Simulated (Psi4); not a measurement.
# CH6O3Sn (SMILES C[Sn](O)(O)O) at PBE0/def2-SVP (core potential), part 2 of 2

Psi4 1.11. The steps go on from the part before.

### 3 The triplet at the same level

Contents of ch6o3sn.xyz:

```xyz
11
CH6O3Sn
C     -1.634780     0.821450     0.161210
Sn     0.242220    -0.121540    -0.023890
O      0.658370    -1.274060     1.505120
O      1.718000     1.160190    -0.160160
O      0.358560    -1.259930    -1.614460
H     -1.512400     1.751180     0.714920
H     -2.026840     1.031120    -0.832930
H     -2.314250     0.158830     0.695300
H      1.532360    -1.093390     1.861260
H      2.293460     0.964390    -0.904370
H      0.685300    -2.138250    -1.402000
```

Contents of ch6o3sn.py:

```python
import psi4

psi4.set_memory('2200 MB')
psi4.set_num_threads(1)
psi4.core.set_output_file('psi4.out', False)

with open('ch6o3sn.xyz') as f:
    atoms = ''.join(f.readlines()[2:])
molecule = psi4.geometry('0 3\n' + atoms + 'symmetry c1\nno_reorient\nno_com')

psi4.set_options({
    'reference': 'uks',
    'puream': True,
    'e_convergence': 1e-09,
    'd_convergence': 1e-08,
    'scf_type': 'pk',
    'dft_radial_points': 99,
    'dft_spherical_points': 590,
    'maxiter': 100,
})

energy_value, wavefunction = psi4.energy("pbe0/def2-SVP", molecule=molecule, return_wfn=True)
psi4.oeprop(wavefunction, "QUADRUPOLE", "DIPOLE", "WIBERG_LOWDIN_INDICES")
print(f'total energy {energy_value:.8f} hartree = {energy_value * 27.211386:.5f} eV')
```

Launch:

```sh
python ch6o3sn.py
```

psi4.out:

```text
=> Loading Basis Set <=

    Name: DEF2-SVP
    Role: ORBITAL
    Keyword: BASIS

    !!!  WARNING: ECP capability is in beta. Please check occupations closely.  !!!

         ---------------------------------------------------------
                                   SCF
                              UKS Reference
                        1 Threads,   2098 MiB Core
         ---------------------------------------------------------

  ==> Geometry <==

    Molecular point group: c1
    Full point group: C1

    Geometry (in Angstrom), charge = 0, multiplicity = 3:

       Center              X                  Y                   Z               Mass
    ------------   -----------------  -----------------  -----------------  -----------------
         C           -1.634780000000     0.821450000000     0.161210000000    12.000000000000
         SN           0.242220000000    -0.121540000000    -0.023890000000   119.902201630000
         O            0.658370000000    -1.274060000000     1.505120000000    15.994914619570
[... 7 lines of this table left out ...]
         H            0.685300000000    -2.138250000000    -1.402000000000     1.007825032230

  Running in c1 symmetry.

  Rotational constants: A =      0.09753  B =      0.08056  C =      0.08055 [cm^-1]
  Rotational constants: A =   2923.79991  B =   2415.11229  C =   2414.88876 [MHz]
  Nuclear repulsion =  302.222051701947294

  Charge       = 0
  Multiplicity = 3
  Electrons    = 58
  Nalpha       = 30
  Nbeta        = 28

  ==> Algorithm <==

  SCF Algorithm Type is PK.
  DIIS enabled.
  MOM disabled.
  Fractional occupation disabled.
  Guess Type is SAD.
  Energy threshold   = 1.00e-09
  Density threshold  = 1.00e-08
  Integral threshold = 1.00e-12

  ==> Primary Basis <==

  Basis Set: DEF2-SVP
    Blend: DEF2-SVP
    Number of shells: 52
    Number of basis functions: 112
    Number of Cartesian functions: 118
    Spherical Harmonics?: true
    Max angular momentum: 2

  Core potential: DEF2-SVP
    Number of shells: 4
    Number of ECP primitives: 18
    Number of ECP core electrons: 28
    Max angular momentum: 3

  ==> DFT Potential <==

   => LibXC <=

    Version 7.1.2

   => Composite Functional: PBE0 <=

    PBE0 Hyb-GGA Exchange-Correlation Functional

    Deriv               =              1
    GGA                 =           TRUE
    Meta                =          FALSE

    Exchange Hybrid     =           TRUE
    MP2 Hybrid          =          FALSE

   => Exchange Functionals <=

    0.7500   Perdew, Burke & Ernzerhof

   => Exact (HF) Exchange <=

    0.2500               HF

   => Correlation Functionals <=

    1.0000   Perdew, Burke & Ernzerhof

   => LibXC Density Thresholds  <==

    XC_HYB_GGA_XC_PBEH:  1.00E-15

   => Molecular Quadrature <=

    Radial Scheme          =       TREUTLER
    Pruning Scheme         =           NONE
    Nuclear Scheme         =       TREUTLER

    Blocking Scheme        =         OCTREE
    BS radius alpha        =              1
    Pruning alpha          =              1
    Radial Points          =             99
    Spherical Points       =            590
    Total Points           =         608728
    Total Blocks           =           4285
    Max Points             =            256
    Max Functions          =            109
    Weights Tolerance      =       1.00E-15

  ==> Integral Setup <==

  Using in-core PK algorithm.
   Calculation information:
      Number of atoms:                  11
      Number of AO shells:              52
      Number of primitives:            101
      Number of atomic orbitals:       118
      Number of basis functions:       112

      Integral cutoff                 1.00e-12
      Number of threads:                 1

  Performing in-core PK
  Using 40049912 doubles for integral storage.
  We computed 816211 shell quartets total.
  Whereas there are 950131 unique shell quartets.

  ==> DiskJK: Disk-Based J/K Matrices <==

    J tasked:                  Yes
    K tasked:                  Yes
    wK tasked:                  No
    Memory [MiB]:             1200
    Schwarz Cutoff:          1E-12

  Cached 25.0% of DFT collocation blocks in 0.313 [GiB].

  Minimum eigenvalue in the overlap matrix is 1.3355682062E-02.
  Reciprocal condition number of the overlap matrix is 2.5644395731E-03.
    Using symmetric orthogonalization.

  ==> Pre-Iterations <==

  SCF Guess: Superposition of Atomic Densities via on-the-fly atomic UHF (no occupation information).

   -------------------------
    Irrep   Nso     Nmo
   -------------------------
     A        112     112
   -------------------------
    Total     112     112
   -------------------------

  ==> Iterations <==

                        Total Energy        Delta E     RMS |[F,P]|

   @UKS iter SAD:  -479.05882839035633   -4.79059e+02   0.00000e+00
   @UKS iter   1:  -480.48021931887729   -1.42139e+00   9.83875e-03 ADIIS/DIIS
   @UKS iter   2:  -479.89827654524743    5.81943e-01   1.37931e-02 ADIIS/DIIS
   @UKS iter   3:  -480.87894843617408   -9.80672e-01   4.76194e-03 ADIIS/DIIS
   @UKS iter   4:  -480.99112923154672   -1.12181e-01   2.19297e-03 ADIIS/DIIS
   @UKS iter   5:  -481.00628850993428   -1.51593e-02   1.38003e-03 ADIIS/DIIS
   @UKS iter   6:  -481.01464687294362   -8.35836e-03   7.58868e-04 ADIIS/DIIS
   @UKS iter   7:  -481.01766843543703   -3.02156e-03   2.73529e-04 ADIIS/DIIS
   @UKS iter   8:  -481.01821459710874   -5.46162e-04   5.85836e-05 DIIS
   @UKS iter   9:  -481.01828292590500   -6.83288e-05   3.70331e-05 DIIS
   @UKS iter  10:  -481.01831709951989   -3.41736e-05   3.28465e-05 DIIS
   @UKS iter  11:  -481.01833294348597   -1.58440e-05   2.34421e-05 DIIS
   @UKS iter  12:  -481.01834212446676   -9.18098e-06   1.71536e-05 DIIS
   @UKS iter  13:  -481.01834717730128   -5.05283e-06   1.49173e-05 DIIS
   @UKS iter  14:  -481.01835304824658   -5.87095e-06   9.47629e-06 DIIS
   @UKS iter  15:  -481.01835752974176   -4.48150e-06   2.81161e-06 DIIS
   @UKS iter  16:  -481.01835785344804   -3.23706e-07   1.17149e-06 DIIS
   @UKS iter  17:  -481.01835786220329   -8.75525e-09   4.84773e-07 DIIS
   @UKS iter  18:  -481.01835788082309   -1.86198e-08   2.66183e-07 DIIS
   @UKS iter  19:  -481.01835788318488   -2.36179e-09   3.32495e-07 DIIS
   @UKS iter  20:  -481.01835788560743   -2.42255e-09   2.29921e-07 DIIS
   @UKS iter  21:  -481.01835788861035   -3.00292e-09   2.35627e-07 DIIS
   @UKS iter  22:  -481.01835788919556   -5.85203e-10   1.95239e-07 DIIS
   @UKS iter  23:  -481.01835789088966   -1.69410e-09   1.28331e-07 DIIS
   @UKS iter  24:  -481.01835789153381   -6.44150e-10   5.80736e-08 DIIS
   @UKS iter  25:  -481.01835789163283   -9.90212e-11   7.35396e-09 DIIS
  Energy and wave function converged.

  ==> Post-Iterations <==

   Electrons on quadrature grid:
      Nalpha   =   29.9999993271 ; deviation = -6.729e-07
      Nbeta    =   27.9999993478 ; deviation = -6.522e-07
      Ntotal   =   57.9999986749 ; deviation = -1.325e-06

   @Spin Contamination Metric:   1.291890260E-02
   @S^2 Expected:                2.000000000E+00
   @S^2 Observed:                2.012918903E+00
   @S   Expected:                1.000000000E+00
   @S   Observed:                1.000000000E+00

    Orbital Energies [Eh]
    ---------------------

    Alpha Occupied:

       1A    -19.219523     2A    -19.219503     3A    -19.219452
       4A    -10.253373     5A     -5.145345     6A     -3.478867
       7A     -3.478390     8A     -3.478388     9A     -1.076786
[... 6 lines of this table left out ...]
      28A     -0.339311    29A     -0.339276    30A     -0.089589

    Alpha Virtual:

      31A      0.034341    32A      0.034355    33A      0.057701
      34A      0.095135    35A      0.119425    36A      0.119431
      37A      0.129686    38A      0.129698    39A      0.154858
[... 23 lines of this table left out ...]
     109A     15.531790   110A     15.532162   111A     15.606992
     112A     52.140770

    Beta Occupied:

       1A    -19.207902     2A    -19.207885     3A    -19.207844
       4A    -10.242959     5A     -5.142605     6A     -3.476591
       7A     -3.476589     8A     -3.475869     9A     -1.067769
[... 5 lines of this table left out ...]
      25A     -0.337435    26A     -0.337392    27A     -0.296569
      28A     -0.296555

    Beta Virtual:

      29A     -0.229010    30A     -0.002540    31A      0.054670
      32A      0.054683    33A      0.072616    34A      0.116125
      35A      0.129387    36A      0.129391    37A      0.137887
[... 24 lines of this table left out ...]
     110A     15.535713   111A     15.611555   112A     52.142979

    Final Occupation by Irrep:
              A
    DOCC [    28 ]
    SOCC [     2 ]
    NA   [    30 ]
    NB   [    28 ]

  @UKS Final Energy:  -481.01835789163283

   => Energetics <=

    Nuclear Repulsion Energy =            302.2220517019472936
    One-Electron Energy =               -1344.5977664190049836
    Two-Electron Energy =                 600.3643340791327319
    DFT Exchange-Correlation Energy =     -39.0069772537078450
    Empirical Dispersion Energy =           0.0000000000000000
    VV10 Nonlocal Energy =                  0.0000000000000000
    Total Energy =                       -481.0183578916328315

  UHF NO Occupations:
  HONO-2 :   28  A 1.9981130
  HONO-1 :   29  A 1.0000000
  HONO-0 :   30  A 1.0000000
  LUNO+0 :   31  A 0.0018870
  LUNO+1 :   32  A 0.0018849
  LUNO+2 :   33  A 0.0018603
  LUNO+3 :   34  A 0.0001598

Computation Completed

Properties will be evaluated at   0.000000,   0.000000,   0.000000 [a0]

Properties computed using the SCF density matrix

 Multipole Moments:

 ------------------------------------------------------------------------------------
     Multipole            Electronic (a.u.)      Nuclear  (a.u.)        Total (a.u.)
 ------------------------------------------------------------------------------------

 L = 1.  Multiply by 2.5417464519 to convert [e a0] to [Debye]
 Dipole X            :        -30.3696938           30.3437670           -0.0259267
 Dipole Y            :         15.2470920          -15.2344051            0.0126869
 Dipole Z            :          2.9920297           -2.9898113            0.0022184
 Magnitude           :                                                    0.0289495

 ------------------------------------------------------------------------------------

	total time  =         47 seconds =       0.78 minutes

Properties will be evaluated at   0.000000,   0.000000,   0.000000 [a0]
OEProp: No title given, name of density matrix used for the following properties is 'SCF alpha density'

 Multipole Moments:

 ------------------------------------------------------------------------------------
     Multipole            Electronic (a.u.)      Nuclear  (a.u.)        Total (a.u.)
 ------------------------------------------------------------------------------------

 L = 1.  Multiply by 2.5417464519 to convert [e a0] to [Debye]
 Dipole X            :        -30.3696938           30.3437670           -0.0259267
 Dipole Y            :         15.2470920          -15.2344051            0.0126869
 Dipole Z            :          2.9920297           -2.9898113            0.0022184
 Magnitude           :                                                    0.0289495

 L = 2.  Multiply by 1.3450342976 to convert [e a0^2] to [Debye ang]
 Quadrupole XX       :       -265.2917975          233.0584661          -32.2333314
 Quadrupole XY       :         29.4382977          -32.5640233           -3.1257256
 Quadrupole XZ       :          5.8098388           -6.4221157           -0.6122769
[... 5 lines of this table left out ...]
 Traceless ZZ        :         24.0738761          -26.6323813           -2.5585052

 ------------------------------------------------------------------------------------

  Wiberg Bond Indices using Orthogonal Lowdin Orbitals:

  Total Bond Index:
  Irrep: 1 Size: 11 x 11

                 1                   2                   3                   4                   5

    1     0.00000000000000     0.82985404449817     0.07270076530389     0.07278660490778     0.07278382346696
    2     0.82985404449817     0.00000000000000     1.04955527268308     1.04941426546747     1.04940837598848
    3     0.07270076530389     1.04955527268308     0.00000000000000     0.12445995654883     0.12443856242424
[... 7 lines of this table left out ...]
   11     0.01074251812892     0.10935740768974     0.01439109943541     0.01205228272359     1.13271856006820

                 6                   7                   8                   9                  10

    1     0.95909278937074     0.95909674042210     0.95908098302288     0.01073077956155     0.01074122304904
    2     0.06524945921887     0.06524388475076     0.06525518119145     0.10931781641502     0.10936278374930
    3     0.00650716225383     0.00415742815068     0.00639238995930     1.13274612775499     0.01204368306947
[... 7 lines of this table left out ...]
   11     0.00171734268886     0.00174542608075     0.00168344923483     0.00543679261120     0.00544043058706

                11

    1     0.01074251812892
    2     0.10935740768974
    3     0.01439109943541
    4     0.01205228272359
    5     1.13271856006820
    6     0.00171734268886
    7     0.00174542608075
    8     0.00168344923483
    9     0.00543679261120
   10     0.00544043058706
   11     0.00000000000000

  Alpha Contribution:
  Irrep: 1 Size: 11 x 11

                 1                   2                   3                   4                   5

    1     0.00000000000000     0.45708580523264     0.01299958412910     0.01300250352149     0.01300470614573
    2     0.45708580523264     0.00000000000000     0.46656318263186     0.46645416195840     0.46645267942949
    3     0.01299958412910     0.46656318263186     0.00000000000000     0.01371309854081     0.01371233511052
[... 7 lines of this table left out ...]
   11     0.00849995820309     0.07869674041624     0.00839650098118     0.00648699768527     0.57595218969165

                 6                   7                   8                   9                  10

    1     0.48750472297689     0.48750525003018     0.48750141829212     0.00849065517098     0.00849878755669
    2     0.03898092561018     0.03897946718313     0.03898130960267     0.07865750028030     0.07869750643121
    3     0.00201187282133     0.00249459036055     0.00268371225245     0.57595438375629     0.00648354015131
[... 7 lines of this table left out ...]
   11     0.00162518143004     0.00159307567600     0.00153643064809     0.00520002668277     0.00520341443657

                11

    1     0.00849995820309
    2     0.07869674041624
    3     0.00839650098118
    4     0.00648699768527
    5     0.57595218969165
    6     0.00162518143004
    7     0.00159307567600
    8     0.00153643064809
    9     0.00520002668277
   10     0.00520341443657
   11     0.00000000000000

  Beta Contribution:
  Irrep: 1 Size: 11 x 11

                 1                   2                   3                   4                   5

    1     0.00000000000000     0.37276823926552     0.05970118117479     0.05978410138628     0.05977911732123
    2     0.37276823926552     0.00000000000000     0.58299209005121     0.58296010350907     0.58295569655899
    3     0.05970118117479     0.58299209005121     0.00000000000000     0.11074685800802     0.11072622731372
[... 7 lines of this table left out ...]
   11     0.00224255992583     0.03066066727349     0.00599459845423     0.00556528503832     0.55676637037655

                 6                   7                   8                   9                  10

    1     0.47158806639386     0.47159149039191     0.47157956473076     0.00224012439057     0.00224243549235
    2     0.02626853360869     0.02626441756763     0.02627387158878     0.03066031613473     0.03066527731810
    3     0.00449528943250     0.00166283779012     0.00370867770685     0.55679174399869     0.00556014291816
[... 7 lines of this table left out ...]
   11     0.00009216125882     0.00015235040474     0.00014701858674     0.00023676592843     0.00023701615049

                11

    1     0.00224255992583
    2     0.03066066727349
    3     0.00599459845423
    4     0.00556528503832
    5     0.55676637037655
    6     0.00009216125882
    7     0.00015235040474
    8     0.00014701858674
    9     0.00023676592843
   10     0.00023701615049
   11     0.00000000000000

  Atomic Valences:

 #  #
 Irrep: 1
      1:    3.957610271732017
      2:    4.502018491652336
      3:    2.547392447583706
      4:    2.547496057453626
      5:    2.547472698920757
      6:    1.113458819064220
      7:    1.113455529280021
      8:    1.113453746271354
      9:    1.295236352441248
     10:    1.295286807812708
     11:    1.295285309248563
```

On the terminal:

```text
total energy -481.01835789 hartree = -13089.17621 eV
```

Wall time 49 s (1 thread of Intel Xeon 6975P-C (Granite Rapids), shared host); peak memory 0.88 GiB.

### 4 Summary of results

The summary covers parts 1 to 2.

Level: PBE0/def2-SVP (core potential).

| quantity | value |
| --- | --- |
| singlet: total energy | -481.23113 Eh |
| singlet: dipole moment | 0.09 D |
| singlet: HOMO energy | -8.11 eV |
| singlet: LUMO energy | -0.37 eV |
| singlet: HOMO–LUMO gap | 7.74 eV |
| triplet: total energy | -481.01836 Eh |
| triplet: dipole moment | 0.07 D |
| triplet: HOMO energy (highest over α and β) | -2.44 eV |
| triplet: ⟨S²⟩ | 2.013 |
| vertical energy of the triplet above the singlet | 5.790 eV |

What this shows: At this shape the triplet lies 5.79 eV (559 kJ/mol) above the singlet. With no_com the log's rotational constants are taken about the origin, not the centre of mass, so they aren't the molecule's.
